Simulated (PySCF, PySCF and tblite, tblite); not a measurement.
# tetrahydrofuran-3-carboxylic acid (C5H8O3): a scan of pseudorotation, part 4 of 4

PySCF and tblite. Atoms count from 0. The steps go on from the part before.

## (18) Couplings, coordinate held at 288: B3LYP/6-31G*+pcJ-1

What the job is given:

```
{"job": {"kind": "j", "xc": "B3LYP", "basis": {"default": "6-31G*", "H": "pcJ-1"}, "nuclei": ["H"], "every": 4, "pop": false}, "charge": 0, "multiplicity": 1}
O      1.494966    -1.656746     0.372377
C      1.477381    -0.460010     0.289318
O      2.559477     0.257318    -0.039058
C      0.283539     0.436174     0.550427
C     -0.974294    -0.372802     0.863187
C     -1.510526    -0.677141    -0.536473
O     -1.092143     0.383339    -1.384858
C     -0.138056     1.187747    -0.724374
H      3.313758    -0.328810    -0.210631
H      0.563722     1.133473     1.341837
H     -0.750345    -1.282104     1.415657
H     -1.680051     0.235629     1.428201
H     -1.090623    -1.618454    -0.912987
H     -2.601455    -0.738044    -0.570912
H      0.699784     1.375853    -1.401566
H     -0.597199     2.150037    -0.458918
```

The program printed:

```text
coarse grid: 13648 points
cycle   1  E = -420.8574098753  dE =  1.389e+00  |g| = 1.105e+00  |ddm| = 3.637e+00
cycle   2  E = -420.3432301475  dE =  5.142e-01  |g| = 1.974e+00  |ddm| = 2.439e+00
cycle   3  E = -421.0659008274  dE = -7.227e-01  |g| = 3.598e-01  |ddm| = 1.784e+00
cycle   4  E = -421.0900558968  dE = -2.416e-02  |g| = 1.037e-01  |ddm| = 3.379e-01
cycle   5  E = -421.0918146343  dE = -1.759e-03  |g| = 3.059e-02  |ddm| = 8.435e-02
cycle   6  E = -421.0920234179  dE = -2.088e-04  |g| = 7.755e-03  |ddm| = 3.315e-02
cycle   7  E = -421.0920356834  dE = -1.227e-05  |g| = 1.731e-03  |ddm| = 7.184e-03
cycle   8  E = -421.0920362377  dE = -5.543e-07  |g| = 6.289e-04  |ddm| = 1.752e-03
final grid: 132640 points
cycle   9  E = -421.0248874389  dE = -3.934e-05  |g| = 6.723e-03  |ddm| = 2.454e-02
cycle  10  E = -421.0248754986  dE =  1.194e-05  |g| = 1.014e-02  |ddm| = 1.395e-02
cycle  11  E = -421.0248977640  dE = -2.227e-05  |g| = 1.977e-03  |ddm| = 8.824e-03
cycle  12  E = -421.0248985111  dE = -7.471e-07  |g| = 3.680e-04  |ddm| = 1.721e-03
cycle  13  E = -421.0248985329  dE = -2.181e-08  |g| = 1.597e-04  |ddm| = 3.755e-04
cycle  14  E = -421.0248985374  dE = -4.510e-09  |g| = 3.779e-05  |ddm| = 1.387e-04
cycle  15  E = -421.0248985377  dE = -2.689e-10  |g| = 7.644e-06  |ddm| = 3.641e-05
converged SCF energy = -421.0248985377

Indirect spin-spin couplings (Hz)
  i      j    bonds     total        FC       PSO       DSO        SD
  8 H    9 H    4     -1.090    -0.296     1.640    -2.434         -
  8 H   10 H    5     -0.402     0.075     0.927    -1.404         -
  8 H   11 H    5      0.257     0.801     1.211    -1.755         -
  8 H   12 H    6     -0.282    -0.010     0.499    -0.771         -
  8 H   13 H    6     -0.300     0.157     0.992    -1.449         -
  8 H   14 H    5     -0.434    -0.056     0.780    -1.158         -
  8 H   15 H    5     -0.633    -0.046     1.290    -1.877         -
  9 H   10 H    3      0.228     0.496     0.689    -0.957         -
  9 H   11 H    3      7.789     7.587    -0.231     0.433         -
  9 H   12 H    4     -1.264    -0.674     1.331    -1.921         -
  9 H   13 H    4     -0.394     0.119     1.218    -1.732         -
  9 H   14 H    3      0.659     0.905     0.720    -0.966         -
  9 H   15 H    3      8.086     7.773    -0.364     0.677         -
 10 H   11 H    2    -12.598   -12.287     1.759    -2.070         -
 10 H   12 H    3      6.914     6.643    -0.367     0.637         -
 10 H   13 H    3      0.353     0.713     0.820    -1.179         -
 10 H   14 H    4      0.157     0.722     1.296    -1.860         -
 10 H   15 H    4     -0.958    -0.397     1.294    -1.855         -
 11 H   12 H    3     11.327    12.159     1.625    -2.457         -
 11 H   13 H    3      9.877     9.741    -0.167     0.303         -
 11 H   14 H    4     -0.832    -0.232     1.306    -1.905         -
 11 H   15 H    4      0.169     0.006    -0.403     0.565         -
 12 H   13 H    2     -8.497    -8.130     1.624    -1.991         -
 12 H   14 H    4     -0.907    -0.547     0.671    -1.031         -
 12 H   15 H    4     -0.218     0.502     1.563    -2.283         -
 13 H   14 H    4     -1.014    -0.320     1.533    -2.226         -
 13 H   15 H    4     -0.941    -0.557     0.726    -1.111         -
 14 H   15 H    2     -9.270    -8.974     1.498    -1.794         -
```

It took 20 s on 1 thread of Intel Xeon 6975P-C, shared host; peak memory 0.87 GiB.

In short: HOMO -6.65 eV, LUMO 0.05 eV; dipole 1.92 D.

## (19) The scan in numbers

What the job is given:

```
{"job": {"smiles": "O=C(O)C1CCOC1", "charge": 0, "mult": 1, "motion": "pseudorotation", "what": "5-membered ring", "atoms": [3, 4, 5, 6, 7], "ring": [3, 4, 5, 6, 7], "study": "scan", "drives": [{"terms": [["phase", [3, 4, 5, 6, 7], 1]], "values": [0, 18, 36, 54, 72, 90, 108, 126, 144, 162, 180, 198, 216, 234, 252, 270, 288, 306, 324, 342], "periodic": true}], "seed": 420, "jobs": [{"kind": "nmr", "xc": "BP86", "basis": "pcSseg-1", "every": 2}, {"kind": "j", "xc": "B3LYP", "basis": {"default": "6-31G*", "H": "pcJ-1"}, "nuclei": ["H"], "every": 4}], "xc": "BP86", "basis": "pcSseg-1", "kind": "scan"}, "charge": 0, "multiplicity": 1}
O      1.827419    -1.461402     0.237555
C      1.631901    -0.284398     0.369408
O      2.624783     0.610627     0.434883
C      0.283988     0.388474     0.446209
C     -0.861216    -0.571850     0.801259
C     -1.821175    -0.451173    -0.396402
O     -1.521665     0.783977    -1.010765
C     -0.127626     0.912271    -0.956230
H      3.486946     0.171563     0.353297
H      0.352723     1.223812     1.144088
H     -0.490278    -1.589584     0.910098
H     -1.347532    -0.268262     1.726087
H     -1.648463    -1.272952    -1.105578
H     -2.873235    -0.434298    -0.113334
H      0.345391     0.293854    -1.735250
H      0.130442     1.958283    -1.116733
```

The program printed:

```text
coordinate    xTB      DFT (kcal/mol)
     0.10    0.156    0.000
    18.00    0.000        -
    35.90    0.064    0.086
    53.90    0.189        -
    71.90    0.395    0.543
    90.00    0.590        -
   108.00    0.738    0.828
   126.00    0.793        -
   144.00    0.724    0.801
   162.10    0.464        -
   180.10    0.243    0.261
   198.00    0.077        -
   215.90    0.238    0.123
   233.90    0.499        -
   252.00    0.675    0.306
   270.00    0.755        -
   288.00    0.778    0.625
   306.00    0.716        -
   324.10    0.573    0.537
   342.10    0.365        -
```

Shieldings (ppm) of atoms that vary much, hydrogens weighed ten times:

```tsv
coordinate (°)	DFT energy (kcal/mol)	O6	O0	O2	H14	H12
0.1	0.00	249.7	-87.8	118.2	27.87	28.05
35.9	0.09	247.5	-81.7	113.1	28.18	27.64
71.9	0.54	265.1	-79.5	108.4	27.91	27.25
108.0	0.83	275.4	-77.6	107.4	27.61	27.14
144.0	0.80	263.8	-73.4	107.3	27.49	27.21
180.1	0.26	250.2	-83.9	116.3	27.39	27.23
215.9	0.12	253.4	-101.3	121.8	27.04	27.23
252.0	0.31	270.4	-99.8	120.5	26.95	27.26
288.0	0.62	279.5	-93.9	118.1	26.92	27.37
324.1	0.54	269.6	-89.7	117.1	27.21	27.79
```

Couplings (Hz) that vary most among those listed at every point:

```tsv
coordinate (°)	H10–H13	H11–H12	H9–H10	H9–H14	H11–H13	H10–H12
0.1	0.3	10.9	1.6	7.2	8.6	6.8
71.9	9.1	2.0	11.4	10.2	9.2	12.3
144.0	12.2	0.0	11.5	7.9	4.7	8.0
215.9	7.6	2.7	1.9	0.6	10.7	11.1
288.0	0.4	11.3	0.2	0.7	9.9	6.9
```

## (20) Results

What follows sums up all 4 parts.

| quantity | value |
| --- | --- |
| energy range along the scan | DFT 0.83, xTB 0.79 kcal/mol |
| range of σ(O6) | 247.5 to 279.5 ppm |

The coupling H10–H13 swings from 0.3 to 12.2 Hz along the coordinate. The DFT energy changes by 0.83 kcal/mol over the points computed, against kT of 0.59 kcal/mol at 298 K.
